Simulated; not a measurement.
# ZrTlF6: further runs on a relaxed guess, part 3 of 4

The task, for ZrTlF6: measure the bulk modulus from energies at several volumes.

DFT PBE, scalar-relativistic, plane waves, PAW. The steps go on from the part before.

### 4 Changing settings: ecutwfc 40.4 Ry, mp_grid.grid [12, 12, 12]

input.yaml reads:

```yaml
crystal:
  lattice:
    - [0.0, 4.49022131, 4.49022131]
    - [4.49022131, 0.0, 4.49022131]
    - [4.49022131, 4.49022131, 0.0]
  atoms:
    - { symbol: Zr, position: [0.0, 0.0, 0.0] }
    - { symbol: Tl, position: [0.5, 0.5, 0.5] }
    - { symbol: F, position: [0.7736849509, 0.2263150491, 0.2263150491] }
    - { symbol: F, position: [0.2263150491, 0.7736849509, 0.7736849509] }
    - { symbol: F, position: [0.2263150491, 0.7736849509, 0.2263150491] }
    - { symbol: F, position: [0.7736849509, 0.2263150491, 0.7736849509] }
    - { symbol: F, position: [0.2263150491, 0.2263150491, 0.7736849509] }
    - { symbol: F, position: [0.7736849509, 0.7736849509, 0.2263150491] }
basis:
  ecutwfc: "40.4 Ry"
kpoints:
  mp_grid: { grid: [12, 12, 12] }
hamiltonian:
  xc: pbe
scf:
  occupations: { method: gaussian, width: 0.1 }
output:
  forces: true
  eigenvalues: true
  stress: true
```

Run with:

```console
$ dft run input.yaml --threads 1 --pin off --max-ram 2048MiB --backend cpu --events-out ev --progress --plain --runs-dir out
```

Output, shortened:

```text
Warning: RAYON_NUM_THREADS=1 ignored (pool sized by the plan → 1); use --threads N
[...]
Pseudopotentials: kind: paw
Pseudopotential: Zr, paw, valence charge 12, recommended cutoff 420 eV (normal), Zr.paw
Pseudopotential: Tl, paw, valence charge 13, recommended cutoff 420 eV (normal), Tl.paw
Pseudopotential: F, paw, valence charge 7, recommended cutoff 420 eV (normal), F.paw
Functional definition: PBE
[...]
Crystal: 8 atoms, lattice volume = 181.064 Å³
[...]
  atom   5  F      0.00000000    -0.00169319     0.00000000
  atom   6  F     -0.00000000     0.00169319     0.00000000
  atom   7  F      0.00000000     0.00000000    -0.00169319
  atom   8  F      0.00000000    -0.00000000     0.00169319
[...]
--- Stress (GPa, compression-positive) ---
       -1.283704      -0.000000       0.000000
        0.000000      -1.283704      -0.000000
       -0.000000      -0.000000      -1.283704
  P = ⅓ Tr σ = -1.2837 GPa (-12.837 kbar)
--- Band table (eV; the first three rows and the last of 72) ---
[...]
```

Wall time 79 s (1 thread of Arm Neoverse N1, shared host); peak memory 0.83 GiB.

| run | ending | energy change | pressure (GPa) | gap (eV) | force (eV/Å) | cycles | time |
| --- | --- | --- | --- | --- | --- | --- | --- |
| step 3 | converged | 0 | -1.3 | 0.00 | 0.00 | - | 70 s |
| variant | converged | -3.9 meV/atom | -1.3 | 0.00 | 0.00 | 8 | 79 s |

Changing the cutoff and k-point mesh moves the energy by -3.9 meV/atom. More than one kind of setting changed, and this run alone doesn't tell their shares apart.

### 5 Point at V/V0 = 0.94

input.yaml reads:

```yaml
crystal:
  lattice:
    - [0.0, 4.3554325214, 4.3554325214]
    - [4.3554325214, 0.0, 4.3554325214]
    - [4.3554325214, 4.3554325214, 0.0]
  atoms:
    - { symbol: Zr, position: [0.0, 0.0, 0.0] }
    - { symbol: Tl, position: [0.5, 0.5, 0.5] }
    - { symbol: F, position: [0.7709593012, 0.2290406988, 0.2290406988] }
    - { symbol: F, position: [0.2290406988, 0.7709593012, 0.7709593012] }
    - { symbol: F, position: [0.2290406988, 0.7709593012, 0.2290406988] }
    - { symbol: F, position: [0.7709593012, 0.2290406988, 0.7709593012] }
    - { symbol: F, position: [0.2290406988, 0.2290406988, 0.7709593012] }
    - { symbol: F, position: [0.7709593012, 0.7709593012, 0.2290406988] }
basis:
  ecutwfc: 420
kpoints:
  mp_grid: { grid: [8, 8, 8] }
hamiltonian:
  xc: pbe
scf:
  occupations: { method: gaussian, width: 0.1 }
output:
  forces: true
  stress: true
  eigenvalues: true
  write_density: true
  write_potential: true
  elf: true
  volumetric_format: npy
relax:
  adjacent_minimum: "off"
  f_tol: 0.01
  max_steps: 30
```

Run with:

```console
$ dft run input.yaml --threads 1 --pin off --max-ram 2048MiB --backend cpu --events-out ev --progress --plain --runs-dir out
```

Output, shortened:

```text
Warning: output.stress: scf.convergence.dr2_threshold = 1e-7 eV (the SCF's general default) is looser than the 8e-10 eV advised for a printed stress (1e-10 eV for each atom of the cell: 8). What an SCF threshold leaves in a stress goes as its square root, and in the free energy as the [...]
Warning: RAYON_NUM_THREADS=1 ignored (pool sized by the plan → 1); use --threads N
[...]
[... 5 set-up lines as earlier in the session ...]
[...]
WARN: The input density's exchange-correlation potential varies sharply where the density is thin. Do not read a vacuum level from v_tot or v_xc, or from such a field of the output density. On a cell that repeats whose density bears no net charge and no dipole along the vacuum's axis use [...]
  F+E_penalty+E_count = -20484.96964825 eV   max|allowed force component| = 1.017e-4 eV/Å
  atoms:
    - { symbol: Zr, position: [1.493585999312421e-19, -6.223274997135116e-21, 3.111637498567317e-21] }
    - { symbol: Tl, position: [0.49999999999999994, 0.49999999999999994, 0.49999999999999994] }
    - { symbol: F, position: [0.7696868090739379, 0.230313190926062, 0.230313190926062] }
    - { symbol: F, position: [0.23031319092606195, 0.7696868090739379, 0.7696868090739379] }
    - { symbol: F, position: [0.230313190926062, 0.7696868090739379, 0.230313190926062] }
    - { symbol: F, position: [0.7696868090739379, 0.23031319092606195, 0.7696868090739379] }
    - { symbol: F, position: [0.230313190926062, 0.230313190926062, 0.7696868090739379] }
    - { symbol: F, position: [0.7696868090739379, 0.7696868090739379, 0.23031319092606195] }
```

Wall time 62 s (1 thread of Arm Neoverse N1, shared host); peak memory 0.53 GiB.

Relaxation path:

```
step  E - E(step 1) (eV/cell)  largest force component (eV/Å)
   1                   0.0000                          0.3055
   2                  -0.0100                          0.0218
   3                  -0.0101                          0.0001
```

Step 1 is the start.

Axes a, b and c in the maps are those of this run's conventional cell (a, b, c = 8.711, 8.711, 8.711 Å).

Density in a lattice plane of the grid's cell (edges 8.71 and 8.71 Å, at 0.000 of the third edge), which holds Zr and Tl and F.

Ten even steps from ' ' (0.00 e/Å³) to '@' (11.96 e/Å³):
```
--::..  ..----..    ..::==::..    ..----..  ..::
..                                              
..                                              
%%==                    ..                    --
@@==                  ==@@==                  ==
..                    ==%%--                    
                        ..                      
                        ..                      
==::..    ..----..  ..::--::..  ..----..    ..::
##==..    ::@@@@::  ..--::--..  ::@@@@::    ..==
==::..    ..----..  ..::--::..  ..----..    ..::
                        ..                      
                        ..                      
..                    --%%==                    
@@==                  ==@@==                  ==
%%--                    ..                    ==
..                                              
..                                              
--::..  ..----..    ..::==::..    ..----..  ..::
::--..  ::@@@@::    ..==##==..    ::@@@@::  ..--
```
Columns run along the first of these edges and rows up along the second, over one cell in 24 and 20 even steps from the bottom left corner. Atoms in the plane (fractional): Zr at (0.00, 0.00), Zr at (0.50, 0.50), Tl at (0.00, 0.50), Tl at (0.50, 0.00), F at (0.23, 0.00), F at (0.73, 0.50), F at (0.27, 0.50), F at (0.77, 0.00), F at (0.00, 0.23), F at (0.50, 0.73), F at (0.00, 0.77), F at (0.50, 0.27).

ELF in the same plane.

Values, 12 rows by 12 columns:
```
0.69 0.24 0.55 0.77 0.15 0.34 0.32 0.34 0.15 0.77 0.55 0.25
0.75 0.55 0.02 0.09 0.01 0.15 0.34 0.15 0.01 0.09 0.02 0.55
0.55 0.77 0.09 0.00 0.09 0.77 0.55 0.77 0.09 0.00 0.09 0.77
0.34 0.15 0.01 0.09 0.02 0.55 0.75 0.55 0.02 0.09 0.01 0.15
0.32 0.34 0.15 0.77 0.55 0.24 0.69 0.25 0.55 0.77 0.15 0.34
0.01 0.32 0.34 0.55 0.75 0.69 0.00 0.69 0.75 0.55 0.34 0.32
0.32 0.34 0.15 0.77 0.55 0.25 0.69 0.24 0.55 0.77 0.15 0.34
0.34 0.15 0.01 0.09 0.02 0.55 0.75 0.55 0.02 0.09 0.01 0.15
0.55 0.77 0.09 0.00 0.09 0.77 0.55 0.77 0.09 0.00 0.09 0.77
0.75 0.55 0.02 0.09 0.01 0.15 0.34 0.15 0.01 0.09 0.02 0.55
0.69 0.25 0.55 0.77 0.15 0.34 0.32 0.34 0.15 0.77 0.55 0.24
0.00 0.69 0.75 0.55 0.34 0.32 0.01 0.32 0.34 0.55 0.75 0.69
```
Columns run along the first of these edges and rows up along the second, over one cell in 12 and 12 even steps from the bottom left corner. Atoms in the plane (fractional): Zr at (0.00, 0.00), Zr at (0.50, 0.50), Tl at (0.00, 0.50), Tl at (0.50, 0.00), F at (0.23, 0.00), F at (0.73, 0.50), F at (0.27, 0.50), F at (0.77, 0.00), F at (0.00, 0.23), F at (0.50, 0.73), F at (0.00, 0.77), F at (0.50, 0.27).

Both are smooth fields of the valence electrons: close to the nuclei they are not physical.

Outside the cores ELF peaks at 0.82 in the shell around F, 0.6 Å from F.

(Part 3 of 4 ends here.)
